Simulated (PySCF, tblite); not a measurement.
# C7H4N2Se: geometry, infrared bands and NMR shifts

Aim: predict the infrared bands and NMR shifts of C7H4N2Se (`C#C[C@H](C#N)c1cnc[se]1`).

The runs use tblite 0.8.0 and PySCF 2.14.0, with density-fitted response routines of our own; the level of theory stands in each step. All values are computed, except where a source is named. Atoms are numbered from 0 throughout.

### 1 The molecule as given

14 atoms, charge 0, multiplicity 1; geometry from: force field or distance geometry start.

Bonds of the start (Å): C0–C1 1.21, C1–C2 1.47, C2–C3 1.45, C3–N4 1.15, C2–C5 1.46, C5–C6 1.37, C6–N7 1.28, N7–C8 1.27, C8–Se9 2.04, Se9–C5 2.03, C0–H10 1.07, C2–H11 1.13, C6–H12 1.14, C8–H13 1.08.

### 2 Geometry optimisation with GFN2-xTB

The job: settings as JSON, then the geometry in Å.

```
{"job": {"kind": "relax", "xc": "GFN2-xTB", "basis": "xTB"}, "charge": 0, "multiplicity": 1}
C     -2.429800    -0.472900     1.711100
C     -1.862600    -0.052900     0.722300
C     -1.140900     0.465600    -0.452600
C     -1.501600    -0.251200    -1.663800
N     -1.767300    -0.854200    -2.604400
C      0.292100     0.384600    -0.169600
C      1.115100    -0.698800     0.020000
N      2.355800    -0.540900     0.268600
C      3.051100     0.512900     0.375400
Se     1.604900     1.911600     0.057000
H     -2.964100    -0.840300     2.559400
H     -1.485800     1.541900    -0.548600
H      0.628800    -1.725000    -0.034300
H      4.103700     0.619100     0.577500
```

Launch:

```sh
$ OMP_NUM_THREADS=1 python probes_run.py task.json out
```

One launch serves the whole session: the jobs run in the order shown.

**Question.** This job is followed by: GFN2-xTB harmonic vibrations, gas phase; GIAO PBE0/pcSseg-1 NMR shielding, non-relativistic, gas phase. Predict these results of the whole session: strongest single infrared mode (GFN2-xTB); zero-point energy (GFN2-xTB); ¹³C shifts against TMS (PBE0/pcSseg-1); ¹H shifts against TMS (PBE0/pcSseg-1); ¹⁵N shifts against NH3 (PBE0/pcSseg-1); ⁷⁷Se shifts against Me2Se (PBE0/pcSseg-1).

As calculated:

| quantity | value |
| --- | --- |
| strongest single infrared mode (GFN2-xTB) | 2410 cm⁻¹, 200 km/mol |
| zero-point energy (GFN2-xTB) | 54.4 kcal/mol |
| ¹³C shifts against TMS (PBE0/pcSseg-1) | 166.2, 151.2, 149.6, 120.9, 82.4, 81.3, 20.5 ppm |
| ¹H shifts against TMS (PBE0/pcSseg-1) | 8.95, 8.45, 4.73, 2.01 ppm |
| ¹⁵N shifts against NH3 (PBE0/pcSseg-1) | 379.8, 301.7 ppm |
| ⁷⁷Se shifts against Me2Se (PBE0/pcSseg-1) | 754 ppm |

**Reading.** The optimisation took 49 steps and gained 1.104 eV; among the close pairs (by a distance rule), C5–Se9 changed most, from 2.026 to 1.874 Å. All 36 modes are real, so the xTB geometry is a minimum. The strongest single mode, at 2410 cm⁻¹, moves mainly C3 and N4. Unscaled tight-binding wavenumbers are off by several per cent, some by more. Its intensities can rank the bands wrongly. At PBE0/pcSseg-1: The widest tensor belongs to Se9: span 864 ppm, with a paramagnetic part of -1993 ppm. NICS(1)zz of -25 ppm above the planar ring from C5 marks a diatropic (aromatic) ring current. Spin-orbit coupling is left out, which matters for shieldings and couplings at and beside the heavy atoms.

Wall time with 14 atoms in the input: PBE0/pcSseg-1 NMR shielding in PySCF, 41 s, on one thread of Arm Neoverse V2. Time covers all that its run computed. The hosts were shared, so the times are rough.
